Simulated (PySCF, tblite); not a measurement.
# C₂H₂BeO: diradical character, part 2 of 4

tblite 0.8.0 and PySCF 2.14.0. Atoms count from 0. Earlier steps stand in the parts before.

## Step 8: Diradical character: HF/def2-TZVP, geometry of multiplicity 3

Job settings and geometry (Å):

```
{"job": {"kind": "bs", "xc": "HF", "basis": "def2-TZVP", "rks": true, "grid": 1}, "charge": 0, "high_spin_multiplicity": 3}
C      0.143520     0.063976     0.136910
C     -1.061267    -0.247948    -0.552540
O     -1.918620    -0.989686    -0.087723
Be     1.476567     0.352326     1.038165
H     -1.201013     0.220629    -1.559204
H      2.567158     0.604684     1.754243
```

Level: HF/def2-TZVP high-spin, broken-symmetry and restricted single points, gas phase.

Standard output:

```text
high-spin state, multiplicity 3
final grid: 55400 points
cycle   1  E = -166.1847575059  dE =  5.103e-01  |g| = 5.429e-01  |ddm| = 1.551e+00
cycle   2  E = -166.2700269789  dE = -8.527e-02  |g| = 4.883e-01  |ddm| = 7.036e-01
cycle   3  E = -166.3597861253  dE = -8.976e-02  |g| = 7.016e-02  |ddm| = 3.398e-01
cycle   4  E = -166.3668935010  dE = -7.107e-03  |g| = 3.515e-02  |ddm| = 1.127e-01
cycle   5  E = -166.3693343693  dE = -2.441e-03  |g| = 2.393e-02  |ddm| = 6.218e-02
cycle   6  E = -166.3713060606  dE = -1.972e-03  |g| = 1.776e-02  |ddm| = 5.641e-02
cycle   7  E = -166.3727754832  dE = -1.469e-03  |g| = 1.359e-02  |ddm| = 4.823e-02
cycle   8  E = -166.3741639396  dE = -1.388e-03  |g| = 6.640e-03  |ddm| = 6.478e-02
cycle   9  E = -166.3744610090  dE = -2.971e-04  |g| = 1.830e-03  |ddm| = 4.176e-02
cycle  10  E = -166.3744619107  dE = -9.017e-07  |g| = 1.002e-03  |ddm| = 5.009e-03
cycle  11  E = -166.3744662250  dE = -4.314e-06  |g| = 4.445e-04  |ddm| = 7.228e-03
cycle  12  E = -166.3744667150  dE = -4.900e-07  |g| = 1.963e-04  |ddm| = 2.301e-03
cycle  13  E = -166.3744668392  dE = -1.242e-07  |g| = 6.936e-05  |ddm| = 1.065e-03
cycle  14  E = -166.3744668524  dE = -1.321e-08  |g| = 2.715e-05  |ddm| = 2.829e-04
cycle  15  E = -166.3744668546  dE = -2.173e-09  |g| = 1.212e-05  |ddm| = 7.000e-05
converged SCF energy = -166.3744668546

broken-symmetry state, M_S = 0, start: spins of the second site flipped
final grid: 25568 points
cycle   1  E = -166.3455343252  dE = -1.671e-02  |g| = 5.398e-02  |ddm| = 1.009e-01
cycle   2  E = -166.3492514487  dE = -3.717e-03  |g| = 3.045e-02  |ddm| = 5.186e-02
cycle   3  E = -166.3510429791  dE = -1.792e-03  |g| = 2.158e-02  |ddm| = 3.912e-02
cycle   4  E = -166.3519745974  dE = -9.316e-04  |g| = 1.593e-02  |ddm| = 2.815e-02
cycle   5  E = -166.3528693787  dE = -8.948e-04  |g| = 1.167e-02  |ddm| = 3.203e-02
cycle   6  E = -166.3536901145  dE = -8.207e-04  |g| = 7.490e-03  |ddm| = 4.200e-02
cycle   7  E = -166.3540607281  dE = -3.706e-04  |g| = 1.731e-03  |ddm| = 4.265e-02
cycle   8  E = -166.3540730603  dE = -1.233e-05  |g| = 7.538e-04  |ddm| = 6.646e-03
cycle   9  E = -166.3540745139  dE = -1.454e-06  |g| = 3.391e-04  |ddm| = 2.070e-03
cycle  10  E = -166.3540748709  dE = -3.570e-07  |g| = 2.158e-04  |ddm| = 7.558e-04
cycle  11  E = -166.3540751199  dE = -2.490e-07  |g| = 1.787e-04  |ddm| = 5.774e-04
cycle  12  E = -166.3540753216  dE = -2.016e-07  |g| = 1.676e-04  |ddm| = 4.600e-04
cycle  13  E = -166.3540756274  dE = -3.058e-07  |g| = 1.551e-04  |ddm| = 7.111e-04
cycle  14  E = -166.3540761869  dE = -5.595e-07  |g| = 1.304e-04  |ddm| = 1.503e-03
cycle  15  E = -166.3540768111  dE = -6.242e-07  |g| = 9.211e-05  |ddm| = 2.319e-03
cycle  16  E = -166.3540771791  dE = -3.680e-07  |g| = 4.926e-05  |ddm| = 2.637e-03
cycle  17  E = -166.3540772175  dE = -3.834e-08  |g| = 3.684e-05  |ddm| = 6.549e-04
cycle  18  E = -166.3540772306  dE = -1.318e-08  |g| = 2.772e-05  |ddm| = 2.920e-04
cycle  19  E = -166.3540772387  dE = -8.074e-09  |g| = 1.838e-05  |ddm| = 2.332e-04
converged SCF energy = -166.3540772387

<S^2> high spin = 2.1898, broken symmetry = 1.1665
E(HS) - E(BS) = -4475.00 cm-1
J_noodleman = 4475.00 cm-1
J_unprojected = 2237.50 cm-1
J_yamaguchi = 4373.20 cm-1

restricted closed-shell singlet
final grid: 25568 points
cycle   1  E = -166.3095185222  dE = -1.381e-02  |g| = 1.878e-01  |ddm| = 2.970e-01
cycle   2  E = -166.3127649681  dE = -3.246e-03  |g| = 1.589e-01  |ddm| = 2.127e-01
cycle   3  E = -166.3170235197  dE = -4.259e-03  |g| = 1.306e-02  |ddm| = 8.920e-02
cycle   4  E = -166.3171597480  dE = -1.362e-04  |g| = 7.807e-03  |ddm| = 1.717e-02
cycle   5  E = -166.3172009025  dE = -4.115e-05  |g| = 1.740e-03  |ddm| = 1.285e-02
cycle   6  E = -166.3172045835  dE = -3.681e-06  |g| = 6.599e-04  |ddm| = 4.438e-03
cycle   7  E = -166.3172052271  dE = -6.437e-07  |g| = 2.869e-04  |ddm| = 1.691e-03
cycle   8  E = -166.3172054055  dE = -1.784e-07  |g| = 9.398e-05  |ddm| = 1.029e-03
cycle   9  E = -166.3172054225  dE = -1.704e-08  |g| = 5.259e-05  |ddm| = 2.435e-04
cycle  10  E = -166.3172054306  dE = -8.094e-09  |g| = 4.207e-05  |ddm| = 1.333e-04
converged SCF energy = -166.3172054306
```

Run time: 3.8 s. Hardware: 1 thread of Arm Neoverse N1, shared host; peak memory 0.33 GiB.

The high-spin determinant is itself spin-contaminated (⟨S²⟩ 2.19 against 2.00), which the projection doesn't allow for.

In short:

| quantity | value |
| --- | --- |
| J (Yamaguchi) | 4373 cm⁻¹ |
| low less high spin, projected | 27.4 kcal/mol |
| closed shell less high spin (no spin gap: the broken-symmetry state lies far lower) | 35.9 kcal/mol |

## Step 9: Diradical character: BHandHLYP/def2-TZVP, geometry of multiplicity 3

Job settings and geometry (Å):

```
{"job": {"kind": "bs", "xc": "BHandHLYP", "basis": "def2-TZVP", "rks": true, "grid": 1}, "charge": 0, "high_spin_multiplicity": 3}
C      0.143520     0.063976     0.136910
C     -1.061267    -0.247948    -0.552540
O     -1.918620    -0.989686    -0.087723
Be     1.476567     0.352326     1.038165
H     -1.201013     0.220629    -1.559204
H      2.567158     0.604684     1.754243
```

Method: BHandHLYP/def2-TZVP high-spin, broken-symmetry and restricted single points, gas phase.

Standard output:

```text
high-spin state, multiplicity 3
final grid: 25568 points
cycle   1  E = -167.2229107332  dE = -1.263e-02  |g| = 3.695e-02  |ddm| = 2.333e-01
cycle   2  E = -167.2244698254  dE = -1.559e-03  |g| = 2.305e-02  |ddm| = 7.217e-02
cycle   3  E = -167.2249804897  dE = -5.107e-04  |g| = 1.195e-02  |ddm| = 2.206e-02
cycle   4  E = -167.2254333399  dE = -4.529e-04  |g| = 5.590e-03  |ddm| = 3.243e-02
cycle   5  E = -167.2255254824  dE = -9.214e-05  |g| = 2.951e-03  |ddm| = 1.307e-02
cycle   6  E = -167.2255533942  dE = -2.791e-05  |g| = 1.904e-03  |ddm| = 7.454e-03
cycle   7  E = -167.2255600661  dE = -6.672e-06  |g| = 9.705e-04  |ddm| = 4.572e-03
cycle   8  E = -167.2255614648  dE = -1.399e-06  |g| = 2.428e-04  |ddm| = 1.724e-03
cycle   9  E = -167.2255616230  dE = -1.582e-07  |g| = 5.743e-05  |ddm| = 7.659e-04
cycle  10  E = -167.2255616279  dE = -4.857e-09  |g| = 1.600e-05  |ddm| = 1.259e-04
converged SCF energy = -167.2255616279

broken-symmetry state, M_S = 0, start: spins of the second site flipped
final grid: 25568 points
cycle   1  E = -167.2126916417  dE = -6.367e-03  |g| = 2.689e-02  |ddm| = 7.260e-02
cycle   2  E = -167.2135613064  dE = -8.697e-04  |g| = 1.997e-02  |ddm| = 3.349e-02
cycle   3  E = -167.2138557087  dE = -2.944e-04  |g| = 1.358e-02  |ddm| = 1.899e-02
cycle   4  E = -167.2141405592  dE = -2.849e-04  |g| = 7.925e-03  |ddm| = 1.798e-02
cycle   5  E = -167.2142616416  dE = -1.211e-04  |g| = 4.257e-03  |ddm| = 1.223e-02
cycle   6  E = -167.2143507605  dE = -8.912e-05  |g| = 1.503e-03  |ddm| = 1.799e-02
cycle   7  E = -167.2143550933  dE = -4.333e-06  |g| = 6.188e-04  |ddm| = 2.992e-03
cycle   8  E = -167.2143563572  dE = -1.264e-06  |g| = 1.685e-04  |ddm| = 2.449e-03
cycle   9  E = -167.2143564472  dE = -9.004e-08  |g| = 9.264e-05  |ddm| = 4.197e-04
cycle  10  E = -167.2143564964  dE = -4.915e-08  |g| = 8.234e-05  |ddm| = 2.368e-04
cycle  11  E = -167.2143565516  dE = -5.529e-08  |g| = 7.829e-05  |ddm| = 2.711e-04
cycle  12  E = -167.2143566348  dE = -8.314e-08  |g| = 7.675e-05  |ddm| = 4.102e-04
cycle  13  E = -167.2143568265  dE = -1.917e-07  |g| = 7.286e-05  |ddm| = 9.917e-04
cycle  14  E = -167.2143571312  dE = -3.047e-07  |g| = 6.716e-05  |ddm| = 1.723e-03
cycle  15  E = -167.2143574567  dE = -3.255e-07  |g| = 6.012e-05  |ddm| = 2.095e-03
cycle  16  E = -167.2143578620  dE = -4.053e-07  |g| = 4.862e-05  |ddm| = 3.232e-03
cycle  17  E = -167.2143582913  dE = -4.293e-07  |g| = 2.599e-05  |ddm| = 5.806e-03
cycle  18  E = -167.2143583431  dE = -5.182e-08  |g| = 1.550e-05  |ddm| = 1.636e-03
cycle  19  E = -167.2143583621  dE = -1.898e-08  |g| = 6.086e-06  |ddm| = 1.276e-03
cycle  20  E = -167.2143583642  dE = -2.128e-09  |g| = 4.209e-06  |ddm| = 4.635e-04
converged SCF energy = -167.2143583642

<S^2> high spin = 2.0484, broken symmetry = 1.0417
E(HS) - E(BS) = -2458.83 cm-1
J_noodleman = 2458.83 cm-1
J_unprojected = 1229.42 cm-1
J_yamaguchi = 2442.49 cm-1

restricted closed-shell singlet
final grid: 25568 points
cycle   1  E = -167.1735447065  dE =  8.775e-03  |g| = 3.218e-01  |ddm| = 4.111e-01
cycle   2  E = -167.1441712787  dE =  2.937e-02  |g| = 5.217e-01  |ddm| = 6.094e-01
cycle   3  E = -167.1947002749  dE = -5.053e-02  |g| = 2.070e-02  |ddm| = 3.283e-01
cycle   4  E = -167.1948096250  dE = -1.094e-04  |g| = 9.471e-03  |ddm| = 1.945e-02
cycle   5  E = -167.1948292704  dE = -1.965e-05  |g| = 1.134e-03  |ddm| = 5.730e-03
cycle   6  E = -167.1948302739  dE = -1.003e-06  |g| = 3.778e-04  |ddm| = 2.077e-03
cycle   7  E = -167.1948304167  dE = -1.428e-07  |g| = 1.776e-04  |ddm| = 8.510e-04
cycle   8  E = -167.1948304638  dE = -4.715e-08  |g| = 9.130e-05  |ddm| = 4.221e-04
cycle   9  E = -167.1948304844  dE = -2.055e-08  |g| = 4.000e-05  |ddm| = 3.318e-04
cycle  10  E = -167.1948304908  dE = -6.413e-09  |g| = 2.489e-05  |ddm| = 1.792e-04
converged SCF energy = -167.1948304908
```

It took 14 s on 1 thread of Arm Neoverse N1, shared host; peak memory 0.37 GiB.

In short:

| quantity | value |
| --- | --- |
| J (Yamaguchi) | 2442 cm⁻¹ |
| low less high spin, projected | 14.3 kcal/mol |
| closed shell less high spin (no spin gap: the broken-symmetry state lies far lower) | 19.3 kcal/mol |

## Step 10: Diradical character: LC-wPBE/def2-TZVP, geometry of multiplicity 3

Job settings and geometry (Å):

```
{"job": {"kind": "bs", "xc": "LC-wPBE", "basis": "def2-TZVP", "rks": true, "grid": 1}, "charge": 0, "high_spin_multiplicity": 3}
C      0.143520     0.063976     0.136910
C     -1.061267    -0.247948    -0.552540
O     -1.918620    -0.989686    -0.087723
Be     1.476567     0.352326     1.038165
H     -1.201013     0.220629    -1.559204
H      2.567158     0.604684     1.754243
```

With the program's defaults for keys left out, this is: LC-wPBE/def2-TZVP high-spin, broken-symmetry and restricted single points, gas phase.

Standard output:

```text
high-spin state, multiplicity 3
final grid: 25568 points
cycle   1  E = -167.1750852750  dE = -2.312e-02  |g| = 4.834e-02  |ddm| = 2.690e-01
cycle   2  E = -167.1778336816  dE = -2.748e-03  |g| = 2.946e-02  |ddm| = 8.023e-02
cycle   3  E = -167.1787728906  dE = -9.392e-04  |g| = 1.797e-02  |ddm| = 2.785e-02
cycle   4  E = -167.1795804965  dE = -8.076e-04  |g| = 1.427e-02  |ddm| = 3.309e-02
cycle   5  E = -167.1799018722  dE = -3.214e-04  |g| = 5.537e-03  |ddm| = 2.379e-02
cycle   6  E = -167.1800427607  dE = -1.409e-04  |g| = 2.372e-03  |ddm| = 1.845e-02
cycle   7  E = -167.1800625964  dE = -1.984e-05  |g| = 1.103e-03  |ddm| = 6.680e-03
cycle   8  E = -167.1800670052  dE = -4.409e-06  |g| = 3.348e-04  |ddm| = 3.477e-03
cycle   9  E = -167.1800674101  dE = -4.049e-07  |g| = 1.005e-04  |ddm| = 1.086e-03
cycle  10  E = -167.1800674386  dE = -2.842e-08  |g| = 3.160e-05  |ddm| = 2.866e-04
cycle  11  E = -167.1800674451  dE = -6.506e-09  |g| = 1.160e-05  |ddm| = 8.977e-05
converged SCF energy = -167.1800674451

broken-symmetry state, M_S = 0, start: spins of the second site flipped
final grid: 25568 points
cycle   1  E = -167.1655169679  dE = -4.956e-03  |g| = 2.512e-02  |ddm| = 5.955e-02
cycle   2  E = -167.1662867805  dE = -7.698e-04  |g| = 1.252e-02  |ddm| = 2.674e-02
cycle   3  E = -167.1665629162  dE = -2.761e-04  |g| = 1.063e-02  |ddm| = 1.855e-02
cycle   4  E = -167.1666910311  dE = -1.281e-04  |g| = 5.772e-03  |ddm| = 1.023e-02
cycle   5  E = -167.1667763680  dE = -8.534e-05  |g| = 3.311e-03  |ddm| = 1.015e-02
cycle   6  E = -167.1668292029  dE = -5.283e-05  |g| = 1.143e-03  |ddm| = 1.227e-02
cycle   7  E = -167.1668338579  dE = -4.655e-06  |g| = 5.052e-04  |ddm| = 3.183e-03
cycle   8  E = -167.1668350742  dE = -1.216e-06  |g| = 1.509e-04  |ddm| = 1.786e-03
cycle   9  E = -167.1668351760  dE = -1.018e-07  |g| = 4.121e-05  |ddm| = 5.295e-04
cycle  10  E = -167.1668351805  dE = -4.527e-09  |g| = 1.961e-05  |ddm| = 1.083e-04
converged SCF energy = -167.1668351805

<S^2> high spin = 2.0306, broken symmetry = 1.0268
E(HS) - E(BS) = -2904.15 cm-1
J_noodleman = 2904.15 cm-1
J_unprojected = 1452.07 cm-1
J_yamaguchi = 2893.30 cm-1

restricted closed-shell singlet
final grid: 25568 points
cycle   1  E = -167.1363663133  dE = -1.167e-03  |g| = 2.097e-01  |ddm| = 2.518e-01
cycle   2  E = -167.1300351494  dE =  6.331e-03  |g| = 2.956e-01  |ddm| = 3.152e-01
cycle   3  E = -167.1445208942  dE = -1.449e-02  |g| = 1.343e-02  |ddm| = 1.619e-01
cycle   4  E = -167.1446012592  dE = -8.037e-05  |g| = 5.869e-03  |ddm| = 1.256e-02
cycle   5  E = -167.1446419280  dE = -4.067e-05  |g| = 2.390e-03  |ddm| = 1.343e-02
cycle   6  E = -167.1446527319  dE = -1.080e-05  |g| = 1.118e-03  |ddm| = 7.633e-03
cycle   7  E = -167.1446567672  dE = -4.035e-06  |g| = 6.169e-04  |ddm| = 4.488e-03
cycle   8  E = -167.1446573464  dE = -5.792e-07  |g| = 2.093e-04  |ddm| = 4.016e-03
cycle   9  E = -167.1446574450  dE = -9.855e-08  |g| = 4.115e-05  |ddm| = 1.170e-03
cycle  10  E = -167.1446574484  dE = -3.442e-09  |g| = 2.673e-05  |ddm| = 1.027e-04
converged SCF energy = -167.1446574484
```

Run time: 20 s. Hardware: 1 thread of Arm Neoverse N1, shared host; peak memory 0.44 GiB.

Key values:

| quantity | value |
| --- | --- |
| J (Yamaguchi) | 2893 cm⁻¹ |
| low less high spin, projected | 16.8 kcal/mol |
| closed shell less high spin (no spin gap: the broken-symmetry state lies far lower) | 22.2 kcal/mol |

## Step 11: Diradical character: CASSCF and SC-NEVPT2/def2-TZVP, X2C (2,2), geometry of multiplicity 3

Job settings and geometry (Å):

```
{"job": {"kind": "cas", "basis": "def2-TZVP", "active": "magnetic", "max": 4, "thr": 0.02, "orbitals": "high", "conv": 0.001, "x2c": true}, "charge": 0, "high_spin_multiplicity": 3}
C      0.143520     0.063976     0.136910
C     -1.061267    -0.247948    -0.552540
O     -1.918620    -0.989686    -0.087723
Be     1.476567     0.352326     1.038165
H     -1.201013     0.220629    -1.559204
H      2.567158     0.604684     1.754243
```

With the program's defaults for keys left out, this is: CASSCF and SC-NEVPT2/def2-TZVP spin states, scalar X2C, gas phase.

Standard output:

```text
start orbitals: natural orbitals of the high-spin HF determinant (converged)
active space: 2 electrons in 2 orbitals, 12 closed; orbitals optimised for multiplicities 3
macro   0  E = -166.4275098056  dE =  0.000e+00  |g| = 1.095e-01
macro   1  E = -166.4323532647  dE = -4.843e-03  |g| = 7.620e-02
macro   2  E = -166.4360792136  dE = -3.726e-03  |g| = 9.459e-02
macro   3  E = -166.4369096873  dE = -8.305e-04  |g| = 4.138e-02
macro   4  E = -166.4371544234  dE = -2.447e-04  |g| = 1.164e-02
macro   5  E = -166.4372049311  dE = -5.051e-05  |g| = 5.938e-03
macro   6  E = -166.4372096604  dE = -4.729e-06  |g| = 2.184e-03
macro   7  E = -166.4372102584  dE = -5.980e-07  |g| = 6.597e-04
CASSCF converged, mean energy = -166.4372102584
2S+1 = 3  root 0  E(CAS) = -166.43721026  E(NEVPT2) = -166.99232416  occupations 1.000 1.000
2S+1 = 1  root 0  E(CAS) = -166.39964680  E(NEVPT2) = -166.96326149  occupations 1.728 0.272
2S+1 = 1  root 1  E(CAS) = -166.39330634  E(NEVPT2) = -166.95559609  occupations 1.001 0.999
2S+1 = 1  root 2  E(CAS) = -166.33562425  E(NEVPT2) = -166.90536568  occupations 1.728 0.272
D(spin-spin) = 0.5838 cm-1, E/D = 0.009
D(spin-orbit) = 0.0319 cm-1, D(total) = 0.6130 cm-1, E/D = 0.010
```

Wall time 5.5 s (1 thread of Arm Neoverse N1, shared host); peak memory 0.44 GiB.

J and the spin gap of this run are not to be taken as properties: the orbitals were optimised for multiplicity 3 alone, so the other state lies too high.

## Step 12: Diradical character: CASSCF and SC-NEVPT2/def2-TZVP (2,2), geometry of multiplicity 3

Job settings and geometry (Å):

```
{"job": {"kind": "cas", "basis": "def2-TZVP", "active": "magnetic", "xc": "HF"}, "charge": 0, "high_spin_multiplicity": 3}
C      0.143520     0.063976     0.136910
C     -1.061267    -0.247948    -0.552540
O     -1.918620    -0.989686    -0.087723
Be     1.476567     0.352326     1.038165
H     -1.201013     0.220629    -1.559204
H      2.567158     0.604684     1.754243
```

With the program's defaults for keys left out, this is: CASSCF and SC-NEVPT2/def2-TZVP spin states, gas phase.

Standard output:

```text
start orbitals: natural orbitals of the high-spin HF determinant (converged)
active space: 2 electrons in 2 orbitals, 12 closed; orbitals optimised for multiplicities 3 1
macro   0  E = -166.3288335764  dE =  0.000e+00  |g| = 1.240e-01
macro   1  E = -166.3329472651  dE = -4.114e-03  |g| = 7.060e-02
macro   2  E = -166.3352574396  dE = -2.310e-03  |g| = 5.802e-02
macro   3  E = -166.3359121682  dE = -6.547e-04  |g| = 4.208e-02
macro   4  E = -166.3372197905  dE = -1.308e-03  |g| = 1.491e-01
macro   5  E = -166.3385891577  dE = -1.369e-03  |g| = 9.144e-02
macro   6  E = -166.3396910077  dE = -1.102e-03  |g| = 3.458e-02
macro   7  E = -166.3397859788  dE = -9.497e-05  |g| = 1.256e-02
macro   8  E = -166.3398089204  dE = -2.294e-05  |g| = 4.985e-03
macro   9  E = -166.3398157629  dE = -6.842e-06  |g| = 2.308e-03
macro  10  E = -166.3398167871  dE = -1.024e-06  |g| = 1.338e-03
macro  11  E = -166.3398172525  dE = -4.654e-07  |g| = 3.518e-04
macro  12  E = -166.3398172951  dE = -4.257e-08  |g| = 2.108e-04
CASSCF converged, mean energy = -166.3398172951
2S+1 = 3  root 0  E(CAS) = -166.35620228  E(NEVPT2) = -166.91227248  occupations 1.000 1.000
2S+1 = 1  root 0  E(CAS) = -166.32343231  E(NEVPT2) = -166.88550790  occupations 1.766 0.234
2S+1 = 1  root 1  E(CAS) = -166.31222845  E(NEVPT2) = -166.87586026  occupations 1.001 0.999
2S+1 = 1  root 2  E(CAS) = -166.25498645  E(NEVPT2) = -166.82529591  occupations 1.766 0.234
D(spin-spin) = 0.5600 cm-1, E/D = 0.009
D(spin-orbit) = 0.0327 cm-1, D(total) = 0.5892 cm-1, E/D = 0.011
```

Run time: 5.6 s. Hardware: 1 thread of Arm Neoverse N1, shared host; peak memory 0.44 GiB.

Key values:

| quantity | value |
| --- | --- |
| J (CASSCF) | 3596 cm⁻¹ |
| J (NEVPT2) | 2937 cm⁻¹ |
| low less high spin (NEVPT2) | 16.8 kcal/mol |
| diradical index y0 | 0.23 |
| zero-field D | 0.589 cm⁻¹ |

(Continued in part 3 of 4.)
